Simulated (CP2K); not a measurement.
**PM6 run of CH3BClNO (SMILES [H]/N=C\B(O)Cl)**

Aim: the energy change on altering one bond length of CH3BClNO at PM6, from 2 runs. 

Program for the calculation: CP2K 2026.2.

4 further runs of the same task are left out: 1 that didn't finish, 3 set aside as unsound or not needed.

### Step 1. The molecule

CH3BClNO: 8 atoms, total charge 0, spin state singlet. As SMILES, `[H]/N=C\B(O)Cl`. The coordinates come from a PBE0-D4/def2-TZVP relaxation. This is one conformer, not always the lowest.

Bond lengths: N1–C2 1.270 Å, C2–B3 1.571 Å, B3–O4 1.342 Å, B3–Cl5 1.771 Å, N1–H6 1.025 Å, C2–H7 1.096 Å, O4–H8 0.962 Å. Angles: N1–C2–B3 126.2°, C2–B3–O4 119.1°, C2–B3–Cl5 119.9°, O4–B3–Cl5 121.0°, N1–C2–H7 116.5°, B3–C2–H7 117.2°, C2–N1–H6 110.1°, B3–O4–H8 114.5°.

### Step 2. Energy and gradient at PM6

The input, job.inp:

```
&FORCE_EVAL
  METHOD QUICKSTEP
  &DFT
    # Quickstep
    &QS
      METHOD PM6
      EPS_DEFAULT 1.0E-10
      &SE
        &COULOMB
          CUTOFF [angstrom] 50
          RC_RANGE [angstrom] 0
        &END
        &EXCHANGE
          CUTOFF [angstrom] 50
          RC_RANGE [angstrom] 0
        &END
      &END
    &END
    # no periodic images
    &POISSON
      PERIODIC NONE
      POISSON_SOLVER ANALYTIC
    &END
    &SCF
      SCF_GUESS ATOMIC
      EPS_SCF 1.0E-07
      MAX_SCF 150
      &DIAGONALIZATION
        ALGORITHM STANDARD
      &END
      &MIXING
        METHOD DIRECT_P_MIXING
        ALPHA 0.4
      &END
    &END
    # extra output
    &PRINT
      &MOMENTS
        PERIODIC F
        REFERENCE COM
        MAX_MOMENT 1
      &END
      &MO ON
        ENERGIES T
        OCCUPATION_NUMBERS T
        NDIGITS 6
        &EACH
          QS_SCF 0
        &END
        ADD_LAST NUMERIC
      &END
      &HIRSHFELD OFF
      &END
    &END
  &END
  # structure
  &SUBSYS
    &CELL
      ABC 17.2 20.4 19.7
      PERIODIC NONE
    &END
    &COORD
      N      8.151600    12.066250    10.662250
      C      8.257400    10.802750    10.730950
      B      8.752400     9.848750     9.584550
      O      8.810200     8.527450     9.813050
      Cl     9.224500    10.524150     8.017050
      H      8.439100    12.393450     9.734850
      H      7.975500    10.338850    11.682950
      H      9.122200     8.006550     9.066850
    &END
  &END
  &PRINT
    &FORCES ON
    &END
  &END
&END

&GLOBAL
  PROJECT_NAME job
  RUN_TYPE ENERGY_FORCE
  PRINT_LEVEL MEDIUM
&END
```

The run is started by

```console
OMP_NUM_THREADS=1 cp2k.psmp -i job.inp -o job.out
```

Standard output (excerpt; [...] marks lines left out):

```text
CP2K| version string:                                       CP2K version 2026.2
[...]
 GLOBAL| Method name                                                        CP2K
[...]
 GLOBAL| Run type                                                   ENERGY_FORCE
[...]
                             - Atoms:                                          8
[...]
                             - Spherical basis functions:                     28
[...]
 Number of electrons:                                                         28
[...]
     1 P_Mix/Diag. 0.40E+00    0.0     0.86756419       -28.8926796298 -2.89E+01
[...]
    22 DIIS/Diag.  0.30E-07    0.0     0.00000003       -34.7637322277 -5.68E-14
  *** SCF run converged in    22 steps ***
  Core-core repulsion energy [eV]:                           1779.20472437596823
  Core Hamiltonian energy [eV]:                             -1534.51858126762522
  Two-electron integral energy [eV]:                        -2381.31081008403135
  Electronic energy [eV]:                                   -2725.17398630964090
  Total energy [eV]:                                         -945.96926193367278
  Atomic reference energy [eV]:                               942.28023645849066
  Heat of formation [kcal/mol]:                               -85.07095516368635
[...]
 SE_DIPOLE| Moment [Debye]         -0.66909123       2.46307779       1.19910920
 SE_DIPOLE| Derivative [a.u.]       0.00000000       0.00000000       0.00000000
 ENERGY| Total FORCE_EVAL ( QS ) energy [hartree]            -34.763732227670282
 FORCES| Atomic forces [hartree/bohr]
 FORCES|   Atom     x               y               z               |f|
 FORCES|      1  5.71297858E-03  7.99260092E-03 -1.88895963E-02   2.12917036E-02
 FORCES|      2 -5.22547946E-03 -1.16308397E-02  1.85858740E-02   2.25392276E-02
 FORCES|      3 -2.37898004E-03  8.88820052E-03  4.20494195E-03   1.01163823E-02
 FORCES|      4  2.63595707E-03 -4.08874331E-03 -6.39955184E-03   8.03867870E-03
 FORCES|      5  3.78306563E-04 -1.55249163E-03 -6.34210664E-04   1.71917692E-03
 FORCES|      6 -2.42072941E-03  2.09443625E-02  7.85093198E-04   2.10984033E-02
 FORCES|      7  5.98835912E-04 -1.00095449E-02  1.21665029E-03   1.01009817E-02
 FORCES|      8  6.99110782E-04 -1.05435443E-02  1.13079935E-03   1.06270311E-02
 FORCES| Sum     2.11636264E-16  4.57966998E-16  1.66533454E-16
 FORCES| Total atomic force                                       5.31278713E-16
[...]
```

Wall time 0.46 s (1 thread of Arm Neoverse N1, shared host); peak memory 0.14 GiB.

### Step 3. The distorted shape at the same level

The input, gas.inp:

```
&GLOBAL
 PROJECT gas
 RUN_TYPE ENERGY_FORCE
 PRINT_LEVEL MEDIUM
&END
&FORCE_EVAL
 METHOD Quickstep
 &DFT
  &QS
   METHOD PM6
   EPS_DEFAULT 1.0E-10
   &SE
    &COULOMB
     CUTOFF [angstrom] 50
     RC_RANGE [angstrom] 0
    &END
    &EXCHANGE
     CUTOFF [angstrom] 50
     RC_RANGE [angstrom] 0
    &END
   &END
  &END
  &POISSON
   PERIODIC NONE
   POISSON_SOLVER ANALYTIC
  &END
  &SCF
   SCF_GUESS ATOMIC
   EPS_SCF 1.0E-07
   MAX_SCF 150
   &DIAGONALIZATION
    ALGORITHM STANDARD
   &END
   &MIXING
    METHOD DIRECT_P_MIXING
    ALPHA 0.4
   &END
  &END
  &PRINT
   &MOMENTS
    PERIODIC F
    REFERENCE COM
    MAX_MOMENT 1
   &END
   &MO ON
    ENERGIES T
    OCCUPATION_NUMBERS T
    NDIGITS 6
    &EACH
     QS_SCF 0
    &END
    ADD_LAST NUMERIC
   &END
   &HIRSHFELD OFF
   &END
  &END
 &END
 &SUBSYS
  &CELL
   ABC 17.2 20.3 19.7
   PERIODIC NONE
  &END
  &COORD
   N      8.151600    11.950164    10.662250
   C      8.257400    10.686664    10.730950
   B      8.752400     9.732664     9.584550
   O      8.804418     8.543536     9.790193
   Cl     9.224500    10.408064     8.017050
   H      8.439100    12.277364     9.734850
   H      7.975500    10.222764    11.682950
   H      9.116418     8.022636     9.043993
  &END
 &END
 &PRINT
  &FORCES ON
  &END
 &END
&END
```

The run is started by

```console
OMP_NUM_THREADS=1 cp2k.psmp -i gas.inp > gas.out 2>&1
```

Standard output (excerpt; [...] marks lines left out):

```text
CP2K| version string:                                       CP2K version 2026.2
[...]
 GLOBAL| Method name                                                        CP2K
[...]
 GLOBAL| Run type                                                   ENERGY_FORCE
[...]
                             - Atoms:                                          8
[...]
                             - Spherical basis functions:                     28
[...]
 Number of electrons:                                                         28
[...]
     1 P_Mix/Diag. 0.40E+00    0.0     0.86635294       -28.7324075109 -2.87E+01
[...]
    23 DIIS/Diag.  0.39E-07    0.0     0.00000003       -34.7406271263 -5.68E-14
  *** SCF run converged in    23 steps ***
  Core-core repulsion energy [eV]:                           1809.08318485117616
  Core Hamiltonian energy [eV]:                             -1535.10534992106705
  Two-electron integral energy [eV]:                        -2438.63675016229809
  Electronic energy [eV]:                                   -2754.42372500221609
  Total energy [eV]:                                         -945.34054015103982
  Atomic reference energy [eV]:                               942.28023645849066
  Heat of formation [kcal/mol]:                               -70.57228527359644
[...]
 ENERGY| Total FORCE_EVAL ( QS ) energy [hartree]            -34.740627126292587
 FORCES| Atomic forces [hartree/bohr]
 FORCES|   Atom     x               y               z               |f|
 FORCES|      1  5.41041141E-03  8.19667884E-03 -1.80736617E-02   2.05697677E-02
 FORCES|      2 -6.45679115E-03 -4.53201113E-03  2.00222354E-02   2.15202042E-02
 FORCES|      3 -1.44357404E-02  1.62244046E-01 -6.85063641E-03   1.63028993E-01
 FORCES|      4  1.19368998E-02 -1.58524768E-01  1.29475153E-02   1.59499937E-01
 FORCES|      5  3.10221281E-03  8.93792235E-03 -1.16519505E-02   1.50092681E-02
 FORCES|      6 -2.36455607E-03  2.06764087E-02  7.00462680E-04   2.08229597E-02
 FORCES|      7  6.50253360E-04 -9.64557388E-03  9.59714703E-04   9.71498725E-03
 FORCES|      8  2.15731016E-03 -2.73527030E-02  1.94632048E-03   2.75065903E-02
 FORCES| Sum    -2.77555756E-17 -3.88578059E-16  1.40165657E-15
 FORCES| Total atomic force                                       1.45478673E-15
[...]
```

Wall time 0.46 s (1 thread of Arm Neoverse N1, shared host); peak memory 0.14 GiB.

### Step 4. Summary of results

Level: PM6.

| quantity | value |
| --- | --- |
| first shape: total energy | -34.76373 Eh |
| first shape: dipole moment | 2.82 D |
| first shape: HOMO energy | -10.25 eV |
| first shape: heat of formation at this unrelaxed shape | -85.1 kcal/mol |
| first shape: largest force on an atom | 1.159 eV/Å |
| distorted shape: total energy | -34.74063 Eh |
| distorted shape: dipole moment | 3.38 D |
| distorted shape: HOMO energy | -10.12 eV |
| distorted shape: heat of formation at this unrelaxed shape | -70.6 kcal/mol |
| distorted shape: largest force on an atom | 8.383 eV/Å |
| energy change with the B3–O4 bond shortened from 1.342 to 1.208 Å | 0.629 eV |

In words: With the B3–O4 bond shortened from 1.342 to 1.208 Å the energy rises by 0.63 eV (60.7 kJ/mol). The first shape isn't relaxed at this level, so the change isn't measured from a minimum. The largest force (first shape) is 1.16 eV/Å: the shape isn't a stationary point for this species at this level.
